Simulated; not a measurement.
# Al2InSb3: the cost of one run

Computed with an electronic-structure code (DFT PBE, scalar-relativistic, plane waves, PAW, unless a step's input says otherwise).

## 1. The structure to begin with

It takes space group P3m1 (No. 156, trigonal). The conventional cell has a = 4.481 Å, b = 4.481 Å, c = 22.174 Å, α = 90.00°, β = 90.00°, γ = 120.00°. Al (site symmetry 3m) has 4 Sb at 2.71 to 2.73 Å in its first shell of neighbours. Around Al (site symmetry 3m) lie 4 Sb at 2.70 to 2.72 Å. Al (site symmetry 3m) has 4 Sb at 2.70 to 2.73 Å in its first shell of neighbours. Around In (site symmetry 3m) lie 4 Sb at 2.81 to 2.87 Å. Sb (site symmetry 3m) has 3 Al at 2.73 Å and 1 In at 2.87 Å in its first shell of neighbours. Sb (site symmetry 3m) has 4 Al at 2.71 to 2.73 Å in its first shell of neighbours. Only part of the 12 independent sites is listed.

Structure file:

```cif
data_structure
_symmetry_space_group_name_H-M 'P3m1'
_symmetry_Int_Tables_number 156
_cell_length_a 4.4806
_cell_length_b 4.4806
_cell_length_c 22.1742
_cell_angle_alpha 90.000
_cell_angle_beta 90.000
_cell_angle_gamma 120.000
_cell_volume 385.53
loop_
_atom_site_label
_atom_site_type_symbol
_atom_site_symmetry_multiplicity
_atom_site_Wyckoff_symbol
_atom_site_fract_x
_atom_site_fract_y
_atom_site_fract_z
_atom_site_occupancy
Al1 Al 1 c 0.66667 0.33333 0.50011 1
Al2 Al 1 b 0.33333 0.66667 0.99973 1
Al3 Al 1 b 0.33333 0.66667 0.33841 1
Al4 Al 1 b 0.33333 0.66667 0.66143 1
In1 In 1 c 0.66667 0.33333 0.17038 1
In2 In 1 c 0.66667 0.33333 0.83195 1
Sb1 Sb 1 c 0.66667 0.33333 0.29961 1
Sb2 Sb 1 c 0.66667 0.33333 0.62233 1
Sb3 Sb 1 c 0.66667 0.33333 0.96119 1
Sb4 Sb 1 b 0.33333 0.66667 0.12138 1
Sb5 Sb 1 b 0.33333 0.66667 0.46072 1
Sb6 Sb 1 b 0.33333 0.66667 0.78297 1
```

The cell was relaxed beforehand at this level, from a generated guess; it needn't be the stable form of this composition. At a tolerance of 0.02 Å it has space group P3m1 (No. 156); it has 32.13 Å³/atom, an uncorrected energy of -0.13 eV/atom over the elements.

## 2. Electronic structure at the relaxed geometry

Contents of input.yaml:

```yaml
crystal:
  lattice:
    - [4.4806174167, 0.0, 0.0]
    - [-2.2403087083, 3.8803285075, 0.0]
    - [0.0, 0.0, 22.1742451643]
  atoms:
    - { symbol: Al, position: [0.6666666667, 0.3333333333, 0.5001113759] }
    - { symbol: Al, position: [0.3333333333, 0.6666666667, 0.9997314854] }
    - { symbol: Al, position: [0.3333333333, 0.6666666667, 0.3384051552] }
    - { symbol: Al, position: [0.3333333333, 0.6666666667, 0.6614260955] }
    - { symbol: In, position: [0.6666666667, 0.3333333333, 0.1703826221] }
    - { symbol: In, position: [0.6666666667, 0.3333333333, 0.8319456613] }
    - { symbol: Sb, position: [0.6666666667, 0.3333333333, 0.2996087971] }
    - { symbol: Sb, position: [0.6666666667, 0.3333333333, 0.6223294412] }
    - { symbol: Sb, position: [0.6666666667, 0.3333333333, 0.9611881876] }
    - { symbol: Sb, position: [0.3333333333, 0.6666666667, 0.1213838229] }
    - { symbol: Sb, position: [0.3333333333, 0.6666666667, 0.460715157] }
    - { symbol: Sb, position: [0.3333333333, 0.6666666667, 0.7829721189] }
basis:
  ecutwfc: 420
kpoints:
  mp_grid: { grid: [12, 12, 2] }
  band_path:
    path:
      - [[0.0, 0.0, 0.0], [0.5, 0.0, 0.0], [0.33333333, 0.33333333, 0.0], [0.0, 0.0, 0.0], [0.0, 0.0, 0.5], [0.5, 0.0, 0.5], [0.33333333, 0.33333333, 0.5], [0.0, 0.0, 0.5]]
      - [[0.5, 0.0, 0.5], [0.5, 0.0, 0.0]]
      - [[0.33333333, 0.33333333, 0.5], [0.33333333, 0.33333333, 0.0]]
    npoints: 10
hamiltonian:
  xc: pbe
scf:
  occupations: { method: gaussian, width: 0.02 }
  n_extra_bands: 30
output:
  forces: true
  stress: true
  eigenvalues: true
  populations: true
  dos: { projected: true, de: 0.02, nscf_kmesh: { grid: [18, 18, 3] } }
  bader: false
```

Started as:

```
$ dft run input.yaml --threads 1 --pin off --max-ram 2560MiB --backend cpu --events-out ev --progress --plain --runs-dir out
```

**Question.** How long does this run take on 1 thread of Intel Xeon at 2.50GHz (Skylake/Cascade Lake), shared host, and how much memory does it need?

About 19 min, with a peak of 2.2 GiB.
